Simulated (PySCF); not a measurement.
# C4H4BrF3O: runs on many settings, part 2 of 2

PySCF 2.14.0. Atoms count from 0. The steps go on from the part before.

## 5. NMR shieldings: PW91/pcSseg-1

What the job is given:

```
{"job": {"kind": "nmr", "xc": "PW91", "basis": "pcSseg-1", "pop": false, "scf": {"guess": "atom"}}, "charge": 0, "multiplicity": 1}
O     -0.798932    -1.476576    -0.830923
C     -0.697512    -0.407694    -0.308143
C      0.564331     0.244582     0.167856
C      1.770291    -0.641700    -0.093930
Br     3.394600     0.230798     0.532623
C     -1.955320     0.480260    -0.050615
F     -2.088939     0.744283     1.258578
F     -1.835982     1.662805    -0.674225
F     -3.077871    -0.088886    -0.468573
H      0.670022     1.210645    -0.338693
H      0.462664     0.462187     1.237079
H      1.899191    -0.831778    -1.158504
H      1.689069    -1.588440     0.438190
```

With the program's defaults for keys left out, this is: GIAO PW91/pcSseg-1 NMR shielding, non-relativistic, gas phase.

Standard output:

```text
final grid: 125416 points
cycle   1  E = -3103.0152620814  dE =  2.050e+00  |g| = 1.438e+00  |ddm| = 3.625e+00
cycle   2  E = -3101.9426619529  dE =  1.073e+00  |g| = 2.578e+00  |ddm| = 3.485e+00
cycle   3  E = -3103.3379911301  dE = -1.395e+00  |g| = 6.620e-01  |ddm| = 2.948e+00
cycle   4  E = -3103.4145835611  dE = -7.659e-02  |g| = 2.705e-01  |ddm| = 6.587e-01
cycle   5  E = -3103.4279126075  dE = -1.333e-02  |g| = 9.194e-02  |ddm| = 3.128e-01
cycle   6  E = -3103.4297695227  dE = -1.857e-03  |g| = 2.305e-02  |ddm| = 1.062e-01
cycle   7  E = -3103.4298732785  dE = -1.038e-04  |g| = 7.118e-03  |ddm| = 1.991e-02
cycle   8  E = -3103.4298839315  dE = -1.065e-05  |g| = 1.656e-03  |ddm| = 6.364e-03
cycle   9  E = -3103.4298843772  dE = -4.457e-07  |g| = 8.466e-04  |ddm| = 1.982e-03
cycle  10  E = -3103.4298845025  dE = -1.253e-07  |g| = 1.217e-04  |ddm| = 6.814e-04
cycle  11  E = -3103.4298845049  dE = -2.414e-09  |g| = 5.399e-05  |ddm| = 1.832e-04
cycle  12  E = -3103.4298845055  dE = -6.426e-10  |g| = 1.938e-05  |ddm| = 6.908e-05
converged SCF energy = -3103.4298845055

GIAO shielding tensors (ppm)
atom      isotropic    diamagn.    paramagn.     s11        s22        s33       span
  0 O     -309.818     399.520    -709.338   -897.222   -407.143    374.912   1272.134
  1 C      -16.413     252.264    -268.677   -111.290    -11.387     73.437    184.727
  2 C      133.840     254.457    -120.617    108.321    117.104    176.094     67.774
  3 C      141.651     243.189    -101.538    113.398    139.007    172.547     59.149
  4 Br    2236.143    3120.735    -884.592   1767.508   1929.266   3011.655   1244.147
  5 C       50.901     246.830    -195.929     33.311     44.951     74.440     41.129
  6 F      240.225     474.563    -234.338    157.884    234.326    328.467    170.583
  7 F      240.132     474.474    -234.342    157.816    234.194    328.386    170.569
  8 F      263.648     467.743    -204.095    188.180    274.411    328.354    140.174
  9 H       28.201      30.941      -2.741     23.071     28.011     33.520     10.449
 10 H       28.199      30.989      -2.790     23.069     28.000     33.528     10.459
 11 H       27.972      28.388      -0.416     21.052     27.998     34.865     13.813
 12 H       27.977      28.415      -0.437     21.067     28.006     34.859     13.792
```

Wall time 58 s (1 thread of Arm Neoverse N1, shared host); peak memory 0.81 GiB.

Key values: δ C1 197.9, C5 130.6, C2 47.6, C3 39.8, H11 3.68, H9 3.45 ppm (means over like atoms).

## 6. Shielding tensors: LC-wPBE/pcSseg-1

Settings changed since step 5:

```diff
@@ -1,4 +1,4 @@
-{"job": {"kind": "nmr", "xc": "PW91", "basis": "pcSseg-1", "pop": false, "scf": {"guess": "atom"}}, "charge": 0, "multiplicity": 1}
+{"job": {"kind": "nmr", "xc": "LC-wPBE", "basis": "pcSseg-1", "pop": true, "scf": {"max_cycle": 74}}, "charge": 0, "multiplicity": 1}
 O     -0.798932    -1.476576    -0.830923
-C     -0.697512    -0.407694    -0.308143
+C     -0.667086    -0.087029    -0.151309
 C      0.564331     0.244582     0.167856
```

With the program's defaults for keys left out, this is: GIAO LC-wPBE/pcSseg-1 NMR shielding, non-relativistic, gas phase.

Standard output:

```text
final grid: 125416 points
cycle   1  E = -3102.0898541014  dE =  8.529e-01  |g| = 1.730e+00  |ddm| = 3.430e+00
cycle   2  E = -3100.6855991629  dE =  1.404e+00  |g| = 3.028e+00  |ddm| = 5.314e+00
cycle   3  E = -3102.5608740086  dE = -1.875e+00  |g| = 5.883e-01  |ddm| = 4.533e+00
cycle   4  E = -3102.6201249905  dE = -5.925e-02  |g| = 2.065e-01  |ddm| = 4.926e-01
cycle   5  E = -3102.6265145345  dE = -6.390e-03  |g| = 4.531e-02  |ddm| = 1.794e-01
cycle   6  E = -3102.6268268292  dE = -3.123e-04  |g| = 2.213e-02  |ddm| = 5.304e-02
cycle   7  E = -3102.6269320851  dE = -1.053e-04  |g| = 8.109e-03  |ddm| = 3.949e-02
cycle   8  E = -3102.6269512849  dE = -1.920e-05  |g| = 2.121e-03  |ddm| = 1.974e-02
cycle   9  E = -3102.6269535925  dE = -2.308e-06  |g| = 7.432e-04  |ddm| = 5.866e-03
cycle  10  E = -3102.6269540492  dE = -4.566e-07  |g| = 3.281e-04  |ddm| = 1.985e-03
cycle  11  E = -3102.6269541174  dE = -6.825e-08  |g| = 1.303e-04  |ddm| = 6.974e-04
cycle  12  E = -3102.6269541259  dE = -8.442e-09  |g| = 4.625e-05  |ddm| = 3.129e-04
cycle  13  E = -3102.6269541266  dE = -7.458e-10  |g| = 1.845e-05  |ddm| = 1.676e-04
converged SCF energy = -3102.6269541266

GIAO shielding tensors (ppm)
atom      isotropic    diamagn.    paramagn.     s11        s22        s33       span
  0 O    -1077.903     397.140   -1475.043  -1938.629  -1389.692     94.611   2033.240
  1 C     -163.786     255.868    -419.653   -455.534   -153.783    117.961    573.495
  2 C      145.501     250.507    -105.006    128.778    143.313    164.413     35.635
  3 C      155.347     240.733     -85.385    127.412    156.766    181.864     54.453
  4 Br    2313.745    3120.374    -806.629   1850.434   2051.090   3039.711   1189.277
  5 C       66.174     244.646    -178.472     37.704     52.918    107.900     70.196
  6 F      265.243     475.088    -209.845    186.812    264.859    344.059    157.246
  7 F      265.116     474.992    -209.876    186.708    264.702    343.939    157.231
  8 F      253.529     467.371    -213.842    198.865    233.106    328.614    129.749
  9 H       27.621      29.099      -1.477     21.149     27.904     33.810     12.661
 10 H       27.623      29.145      -1.522     21.149     27.895     33.824     12.675
 11 H       27.544      27.609      -0.066     20.863     26.049     35.719     14.856
 12 H       27.551      27.620      -0.069     20.881     26.058     35.715     14.834
```

Wall time 87 s (1 thread of Arm Neoverse N1, shared host); peak memory 1 GiB.

A normal end doesn't make this result sound: one atom of the first bond was moved so that the bond is 1.3 times as long. Its HOMO lies at -10.97 eV, against -6.76 eV in step 4 (B97-D/pcSseg-0), a different level, so the two don't compare directly.

## 7. Run by run: NMR shifts

Shifts (ppm) of some atoms, chosen among heavy atoms and hydrogens apart, means over like atoms, with basis size and wall time:

```csv
run,C1,C5,C3,H9,H11,O0,F6,functions,time
B97-D/pcSseg-0,209.2,145.4,39.8,3.66,3.39,690.3,-112.7,105,59 s
PW91/pcSseg-1,197.9,130.6,39.8,3.45,3.68,646.0,-110.6,197,58 s
```

## 8. Outcome

What follows sums up all 2 parts.

```
                                                                  quantity                                            value
                               largest coupling of the table (PBE0/6-31G*)                         1J(C,F) C5–F6, -277.8 Hz
                                   13C shifts against TMS (B97-D/pcSseg-0)                     209.2, 145.4, 47.7, 39.8 ppm
   1H shifts against TMS (B97-D/pcSseg-0, means over atoms taken as alike)                                   3.66, 3.39 ppm
                                   17O shifts against H2O (B97-D/pcSseg-0)                                        690.3 ppm
19F shifts against CFCl3 (B97-D/pcSseg-0, means over atoms taken as alike)                                       -112.7 ppm
                                         shieldings of Br (B97-D/pcSseg-0)                                   Br4 2244.2 ppm
                                     surface potential, least and greatest                               -1.21 V and 1.54 V
                                                  range of the shift of O0                               646.0 to 690.3 ppm
                                             property runs in this session  5, of which 1 failed and 1 gave unsound results
```

In words: Single values in the summary come from the first run of each kind that ended normally (B97-D/pcSseg-0; PBE0/6-31G*), which need not be the best level. In the run at PBE0/6-31G*, the largest coupling of the table is C5–F6 (mean over like pairs), -277.8 Hz, of which the Fermi-contact term gives -256.8 Hz. Couplings across rotatable bonds belong to this one conformer; where others are populated, the observed values are averages, and the simulated multiplets take (2 J gauche + J anti)/3 across rotating chain bonds. Density functionals describe couplings to fluorine poorly, F–F couplings above all, so those rows are rough. C3 stands next to heavy halogen, whose spin-orbit shielding this run leaves out, so the computed shift lies too far downfield, most of all for carbon beside Br or I. At B97-D/pcSseg-0: The widest tensor belongs to O0: span 1410 ppm, with a paramagnetic part of -753 ppm. By nearest atom (B97-D/pcSseg-0), the HOMO sits on Br4 65 %; O0 17 % and the LUMO on C1 45 %; O0 36 %. Among the atoms with a shift in every run: Across the 2 runs the shift of O0 moves most, between 646.0 (PW91/pcSseg-1) and 690.3 ppm (B97-D/pcSseg-0). Spin-orbit coupling is left out, which matters for shieldings and couplings at and beside the heavy atoms. Couplings from bases without tight functions are rough.
